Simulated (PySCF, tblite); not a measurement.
**CH₆B₂F₂P₂: geometry, infrared bands and NMR shifts**

Wanted: the infrared bands and NMR shifts of CH₆B₂F₂P₂ (`FB(F)CB(P)P`), by calculation.

Programs: tblite 0.8.0 and PySCF 2.14.0, with density-fitted response routines of our own. Each step states its level of theory. These are calculated values for one molecule in the gas phase, unless marked as measured. Atoms count from 0, in the outputs and in this text.

## Step 1: The starting structure

13 atoms, charge 0, multiplicity 1; geometry from: force field or distance geometry start.

Bonds of the start (Å): F0–B1 1.45, B1–F2 1.43, B1–C3 1.59, C3–B4 1.60, B4–P5 1.93, B4–P6 1.95, C3–H7 1.11, C3–H8 1.11, P5–H9 1.44, P5–H10 1.44, P6–H11 1.46, P6–H12 1.43.

## Step 2: Geometry optimisation with GFN2-xTB

The job: settings as JSON, then the geometry in Å.

```
{"job": {"kind": "relax", "xc": "GFN2-xTB", "basis": "xTB"}, "charge": 0, "multiplicity": 1}
F     -0.874300     0.034300    -1.969100
B     -1.558400    -0.497500    -0.803200
F     -2.550800    -1.523800    -0.901100
C     -1.176000     0.194400     0.577700
B      0.417500     0.293000     0.621800
P      1.314000    -1.327800     1.157000
P      1.120000     1.442600    -0.788500
H     -1.533200     1.248400     0.531100
H     -1.574900    -0.341900     1.462300
H      2.734500    -1.297900     0.931900
H      0.649800    -2.476600     0.587600
H      0.476600     2.742200    -0.652400
H      2.550800     1.511200    -0.772900
```

Command:

```sh
$ OMP_NUM_THREADS=1 python probes_run.py task.json out
```

This one command runs all jobs of the session in turn.

The log of the run:

```text
step      E/eV     max force
  0    -603.03791    3.606
  1    -603.57422    2.648
  2    -603.94612    5.590
  3    -604.30406    0.873
  4    -604.43099    0.795
  5    -604.57214    1.117
  6    -604.62261    0.879
  7    -604.71234    0.714
  8    -604.73953    0.505
  9    -604.76470    0.336
 10    -604.78216    0.366
 11    -604.80996    0.676
 12    -604.83706    0.663
 13    -604.86357    0.540
 14    -604.88179    0.451
 15    -604.89863    0.464
 16    -604.91378    0.500
 17    -604.92440    0.320
 18    -604.93181    0.225
 19    -604.93782    0.201
 20    -604.94488    0.318
 21    -604.95434    0.319
 22    -604.96520    0.291
 23    -604.97549    0.245
 24    -604.98411    0.255
 25    -604.99071    0.216
 26    -604.99648    0.300
 27    -605.00207    0.261
 28    -605.00657    0.137
 29    -605.00901    0.128
 30    -605.01063    0.143
 31    -605.01247    0.144
 32    -605.01370    0.079
 33    -605.01427    0.051
 34    -605.01459    0.053
 35    -605.01503    0.065
 36    -605.01582    0.104
 37    -605.01695    0.120
 38    -605.01802    0.086
 39    -605.01880    0.083
 40    -605.01950    0.074
 41    -605.02050    0.099
 42    -605.02194    0.118
 43    -605.02350    0.108
 44    -605.02481    0.089
 45    -605.02597    0.095
 46    -605.02716    0.122
 47    -605.02825    0.124
 48    -605.02930    0.111
 49    -605.03007    0.062
 50    -605.03052    0.062
 51    -605.03110    0.058
 52    -605.03172    0.078
 53    -605.03242    0.074
 54    -605.03311    0.064
 55    -605.03372    0.061
 56    -605.03422    0.066
 57    -605.03475    0.106
 58    -605.03550    0.099
 59    -605.03676    0.080
 60    -605.03748    0.078
 61    -605.03827    0.068
 62    -605.03914    0.075
 63    -605.04009    0.106
 64    -605.04097    0.126
 65    -605.04197    0.101
 66    -605.04308    0.069
 67    -605.04393    0.077
 68    -605.04480    0.068
 69    -605.04547    0.062
 70    -605.04603    0.076
 71    -605.04664    0.080
 72    -605.04724    0.080
 73    -605.04760    0.046
 74    -605.04778    0.059
 75    -605.04793    0.042
 76    -605.04814    0.030
 77    -605.04836    0.044
 78    -605.04859    0.043
 79    -605.04874    0.026
 80    -605.04888    0.048
 81    -605.04908    0.067
 82    -605.04936    0.072
 83    -605.04969    0.057
 84    -605.05001    0.037
 85    -605.05026    0.040
 86    -605.05048    0.070
 87    -605.05071    0.045
 88    -605.05104    0.052
 89    -605.05121    0.031
 90    -605.05136    0.043
 91    -605.05150    0.053
 92    -605.05171    0.053
 93    -605.05205    0.046
 94    -605.05244    0.042
 95    -605.05273    0.034
 96    -605.05291    0.037
 97    -605.05306    0.036
 98    -605.05330    0.031
 99    -605.05374    0.039
100    -605.05423    0.042
101    -605.05453    0.032
102    -605.05467    0.016
103    -605.05472    0.024
104    -605.05475    0.027
105    -605.05479    0.032
106    -605.05487    0.033
107    -605.05503    0.033
108    -605.05527    0.033
109    -605.05553    0.029
110    -605.05570    0.018
111    -605.05576    0.018
112    -605.05577    0.027
113    -605.05580    0.018
114    -605.05586    0.018
115    -605.05594    0.029
116    -605.05604    0.033
117    -605.05614    0.032
118    -605.05622    0.024
119    -605.05629    0.013
120    -605.05635    0.014
121    -605.05639    0.018
122    -605.05642    0.022
123    -605.05644    0.027
124    -605.05648    0.032
125    -605.05657    0.039
126    -605.05677    0.045
127    -605.05716    0.055
128    -605.05760    0.062
129    -605.05790    0.041
130    -605.05805    0.021
131    -605.05808    0.018
132    -605.05810    0.012
133    -605.05812    0.005
```

Hardware: 1 thread of Intel Xeon at 2.50GHz, shared host.

The steps of the relaxation: (not every step is listed)

| step | energy from step 0 (eV) | largest force (eV/Å) |
| --- | --- | --- |
| 0 | 0.0000 | 3.6062 |
| 1 | -0.5363 | 2.6476 |
| 2 | -0.9082 | 5.5905 |
| 3 | -1.2662 | 0.8727 |
| 4 | -1.3931 | 0.7949 |
| 5 | -1.5342 | 1.1172 |
| 6 | -1.5847 | 0.8787 |
| 7 | -1.6744 | 0.7137 |
| 8 | -1.7016 | 0.5049 |
| 20 | -1.9070 | 0.3180 |
| 32 | -1.9758 | 0.0792 |
| 44 | -1.9869 | 0.0887 |
| 56 | -1.9963 | 0.0662 |
| 68 | -2.0069 | 0.0681 |
| 80 | -2.0110 | 0.0479 |
| 92 | -2.0138 | 0.0528 |
| 104 | -2.0168 | 0.0271 |
| 116 | -2.0181 | 0.0331 |
| 128 | -2.0197 | 0.0616 |
| 129 | -2.0200 | 0.0408 |
| 130 | -2.0201 | 0.0212 |
| 131 | -2.0202 | 0.0185 |
| 132 | -2.0202 | 0.0117 |
| 133 | -2.0202 | 0.0050 |

Distances of close pairs at the start and the end, largest changes first:

| bond | before (Å) | after (Å) | change (Å) |
| --- | --- | --- | --- |
| F0–B1 | 1.453 | 1.316 | -0.136 |
| B1–F2 | 1.431 | 1.321 | -0.110 |
| P6–H11 | 1.457 | 1.382 | -0.074 |
| B4–P6 | 1.950 | 1.885 | -0.066 |
| P5–H10 | 1.444 | 1.381 | -0.063 |
| P5–H9 | 1.439 | 1.384 | -0.054 |
| P6–H12 | 1.433 | 1.384 | -0.049 |
| B4–P5 | 1.928 | 1.886 | -0.042 |

The end geometry stands in the next job.

## Step 3: Vibrational analysis with GFN2-xTB

The job: settings as JSON, then the geometry in Å.

```
{"job": {"kind": "ir", "xc": "GFN2-xTB", "basis": "xTB"}, "charge": 0, "multiplicity": 1}
F     -2.151897    -0.188941    -1.954919
B     -1.702470    -0.621628    -0.795633
F     -1.727929    -1.936366    -0.669828
C     -1.121509     0.321438     0.320669
B      0.466109     0.230955     0.265645
P      1.355702    -1.149425     1.192843
P      1.469448     1.470486    -0.738469
H     -1.483887     1.338978     0.170915
H     -1.468180    -0.036998     1.292224
H      2.348734    -1.422185     0.268023
H      0.544591    -2.213636     0.850207
H      0.891554     2.649932    -0.308276
H      2.575344     1.557877     0.088870
```

The log of the run:

```text
mode    cm-1     km/mol
  1      32.5      0.24
  2      37.8      0.11
  3      84.7      1.00
  4     170.6      6.82
  5     182.9      9.07
  6     195.5      5.98
  7     204.0      7.82
  8     298.6     25.14
  9     315.0      9.73
 10     417.2     25.39
 11     455.3     34.78
 12     533.9     19.68
 13     614.8     39.80
 14     631.4     82.74
 15     712.1      1.39
 16     738.7     29.69
 17     771.5      8.19
 18     775.2      4.36
 19     889.3     46.01
 20    1022.6    219.72
 21    1038.9     80.18
 22    1110.7      9.66
 23    1119.2      8.86
 24    1126.0    189.47
 25    1244.4    435.87
 26    1283.4    380.91
 27    1446.5      6.91
 28    2306.4     14.62
 29    2317.1    113.98
 30    2394.7    122.40
 31    2404.5    135.78
 32    2969.3      8.56
 33    2986.7     17.21
```

Which atoms move in the most intense modes:

| cm⁻¹ | km/mol | atoms |
| --- | --- | --- |
| 631 | 82.7 | B4 36 %, H11 24 % |
| 1023 | 219.7 | B4 56 %, C3 26 % |
| 1126 | 189.5 | H7 52 %, C3 15 %, H8 12 % |
| 1244 | 435.9 | B1 71 %, F2 15 % |
| 1283 | 380.9 | B1 70 %, F0 17 % |
| 2317 | 114.0 | H9 47 %, H10 20 %, H12 19 %, H11 11 % |
| 2395 | 122.4 | H11 51 %, H12 37 % |
| 2404 | 135.8 | H10 58 %, H9 30 % |

## Step 4: Nuclear shieldings: PBE0/pcSseg-1

The job, as its differences from that of step 3:

```diff
@@ -1,2 +1,2 @@
-{"job": {"kind": "ir", "xc": "GFN2-xTB", "basis": "xTB"}, "charge": 0, "multiplicity": 1}
+{"job": {"kind": "nmr", "xc": "PBE0", "basis": "pcSseg-1"}, "charge": 0, "multiplicity": 1}
 F     -2.151897    -0.188941    -1.954919
```

Level: GIAO PBE0/pcSseg-1 NMR shielding, non-relativistic, gas phase.

The log of the run:

```text
coarse grid: 12400 points
cycle   1  E = -973.1991412175  dE =  6.564e-01  |g| = 6.399e-01  |ddm| = 3.252e+00
cycle   2  E = -973.1613192076  dE =  3.782e-02  |g| = 8.494e-01  |ddm| = 9.089e-01
cycle   3  E = -973.2710986497  dE = -1.098e-01  |g| = 5.368e-02  |ddm| = 4.930e-01
cycle   4  E = -973.2716296567  dE = -5.310e-04  |g| = 2.470e-02  |ddm| = 6.166e-02
cycle   5  E = -973.2717592448  dE = -1.296e-04  |g| = 4.562e-03  |ddm| = 2.173e-02
cycle   6  E = -973.2717646225  dE = -5.378e-06  |g| = 2.235e-03  |ddm| = 9.774e-03
final grid: 112920 points
cycle   7  E = -973.3197479891  dE = -5.140e-05  |g| = 8.461e-03  |ddm| = 3.136e-02
cycle   8  E = -973.3197288497  dE =  1.914e-05  |g| = 1.148e-02  |ddm| = 2.298e-02
cycle   9  E = -973.3197683446  dE = -3.949e-05  |g| = 9.858e-04  |ddm| = 1.440e-02
cycle  10  E = -973.3197685752  dE = -2.306e-07  |g| = 2.132e-04  |ddm| = 1.269e-03
cycle  11  E = -973.3197685832  dE = -8.042e-09  |g| = 7.038e-05  |ddm| = 2.016e-04
cycle  12  E = -973.3197685842  dE = -1.005e-09  |g| = 1.314e-05  |ddm| = 8.236e-05
cycle  13  E = -973.3197685843  dE = -3.593e-11  |g| = 5.043e-06  |ddm| = 1.664e-05
converged SCF energy = -973.3197685843

GIAO shielding tensors (ppm)
atom      isotropic    diamagn.    paramagn.     s11        s22        s33       span
  0 F      233.588     466.837    -233.248     55.947    291.180    353.638    297.691
  1 B       74.080     193.846    -119.766     50.629     80.302     91.308     40.678
  2 F      237.361     469.058    -231.697     61.673    289.711    360.698    299.026
  3 C      158.485     257.514     -99.029    117.218    166.289    191.948     74.730
  4 B        1.016     199.010    -197.993    -87.647    -41.646    132.341    219.988
  5 P      511.350     968.703    -457.352    421.888    498.334    613.829    191.942
  6 P      504.800     968.117    -463.317    414.404    484.696    615.301    200.897
  7 H       29.501      32.421      -2.920     26.328     28.509     33.665      7.336
  8 H       29.466      31.916      -2.449     26.113     28.485     33.801      7.688
  9 H       28.909      31.012      -2.104     24.162     27.730     34.835     10.673
 10 H       28.701      31.121      -2.421     23.422     27.411     35.270     11.848
 11 H       29.005      30.362      -1.357     24.111     26.678     36.227     12.117
 12 H       28.671      30.265      -1.595     23.527     27.877     34.608     11.081
```

Wall time 58 s (1 thread of Intel Xeon at 2.50GHz, shared host); peak memory 0.74 GiB.

Shifts follow as δ = σ(reference) − σ, with reference shieldings (ppm) from runs at the same level and on the same kind of geometry: 1H TMS 31.72, 13C TMS 186.9, 19F CFCl3 170.9, 31P H3PO4 318.4, 11B BF3·OEt2 100.1. The references are single molecules in the gas phase, so shifts against H2O, NH3, PH3, H3PO4 or CFCl3 are not on the usual liquid scales and can be off by tens of ppm. Atoms listed in one row are averaged.

| atoms | environment | σ (ppm) | δ (ppm) | δ scaled to CDCl3 |
| --- | --- | --- | --- | --- |
| C3 | sp3 CH2 bonded to 2 B | 158.5 | 28.4 | 25.8 |
| H9, H10, H11, H12 | hydrogen on a phosphorus bonded to B | 28.82 | 2.90 | – |
| H7, H8 | hydrogen on an sp3 CH2 bonded to 2 B | 29.48 | 2.23 | 2.21 |
| F0, F2 | fluorine bonded to B | 235.5 | -64.5 | – |
| B4 | boron bonded to C, 2 P | 1.0 | 99.1 | – |
| B1 | boron bonded to C, 2 F | 74.1 | 26.0 | – |
| P5, P6 | phosphorus bonded to B, 2 H | 508.1 | -189.7 | – |

The scaled column applies a straight-line fit of computed shieldings to shifts measured in CDCl3, and one for carbons that bear F (root-mean-square error 0.16 ppm for H, 1.9 ppm for C).

Charges from the same density, by scheme (e):

| atoms | Mulliken | IAO | Hirshfeld | ESP fit |
| --- | --- | --- | --- | --- |
| F0, F2 | -0.29 | -0.31 | -0.14 | -0.29 |
| B1 | 0.78 | 0.75 | 0.31 | 0.74 |
| C3 | -0.62 | -0.58 | -0.22 | -0.65 |
| B4 | -0.09 | -0.12 | 0.07 | 0.29 |
| P5, P6 | -0.04 | 0.11 | 0.01 | -0.37 |

Mayer bond orders: F0–B1 1.13, B1–F2 1.09, B1–C3 0.97, C3–B4 1.02, B4–P5 1.17, B4–P6 1.18.

## Step 5: Outcome

| quantity | value |
| --- | --- |
| strongest single infrared mode (GFN2-xTB) | 1244 cm⁻¹, 436 km/mol |
| zero-point energy (GFN2-xTB) | 46.9 kcal/mol |
| 13C shifts against TMS (PBE0/pcSseg-1) | 28.4 ppm |
| 1H shifts against TMS (PBE0/pcSseg-1, means over atoms taken as alike) | 2.90, 2.23 ppm |
| 19F shifts against CFCl3 (PBE0/pcSseg-1, means over atoms taken as alike) | -64.5 ppm |
| 11B shifts against BF3·OEt2 (PBE0/pcSseg-1) | 99.1, 26.0 ppm |
| 31P shifts against H3PO4 (PBE0/pcSseg-1, means over atoms taken as alike) | -189.7 ppm |

**Reading.** The optimisation took 133 steps and gained 2.020 eV; among the close pairs (by a distance rule), F0–B1 changed most, from 1.453 to 1.316 Å. All 33 modes are real, so the xTB geometry is a minimum. The strongest single mode, at 1244 cm⁻¹, moves mainly B1. Unscaled tight-binding wavenumbers are off by several per cent, some by more. Its intensities can rank the bands wrongly. At PBE0/pcSseg-1: Shielding is most anisotropic at F0, F2 (span 298 ppm, paramagnetic term -232 ppm).
